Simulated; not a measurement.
This script makes vertical energies of changing the electron count of C3H4Zn, SMILES C1=[CH][Zn][CH2]1 with the DFT code, driven from Python.

Input file `c3h4zn.xyz`:
```text
8

C    -0.39100    0.58810   -0.25220
C     0.40380    0.72130    0.75790
Zn    1.13930   -1.02240    0.97190
C    -0.03100   -0.80180   -0.42760
H    -1.09920    1.31840   -0.79040
H     0.72050    1.53530    1.42540
H     0.33530   -0.98820   -1.43610
H    -0.98550   -1.40780   -0.30470
```

`c3h4zn.py`
```python
# -*- coding: utf-8 -*-
"""Vertical ionisation energy of C3H4Zn."""

import dft


def energy_of(molecule, charge=0, unpaired=0):
    calc = molecule.calculation().basis(gaussian="def2-SVPD").functional("r2SCAN")
    if charge:
        calc = calc.charge(charge)
    if unpaired:
        calc = calc.spin("collinear", total=unpaired)
    return calc.run().report["free_energy_ev"]


def main():
    c3h4zn = dft.Crystal.molecule_from_extxyz("c3h4zn.xyz")

    # delta-SCF style differences, no relaxation
    parent = energy_of(c3h4zn, 0, 0)
    cation = energy_of(c3h4zn, 1, 1)
    print(f"E(N)   = {parent:.5f} eV")
    print(f"E(N-1) = {cation:.5f} eV  (1 unpaired)")
    print(f"vertical ionisation energy {cation - parent:.3f} eV")


if __name__ == "__main__":
    main()
```

What does it cost to change the electron count at this fixed geometry?

At this unrelaxed geometry removing an electron costs 6.37 eV.

The run itself:

```console
$ python c3h4zn.py
E(N)   = -51578.73602 eV
E(N-1) = -51572.37101 eV  (1 unpaired)
vertical ionisation energy 6.365 eV
```

Total energies depend on the basis set; only differences at equal settings carry meaning. The geometry is a force-field or estimated start, not a minimum of this method, and the basis set is short of its limit. All parts are taken at fixed geometry, without zero-point energy. At an unrelaxed start these energies can be a whole eV from those at the minimum, and a small affinity can change sign. Run time: 41 s on 1 thread of Arm Neoverse V2, on a shared host, peak memory 0.3 GiB.
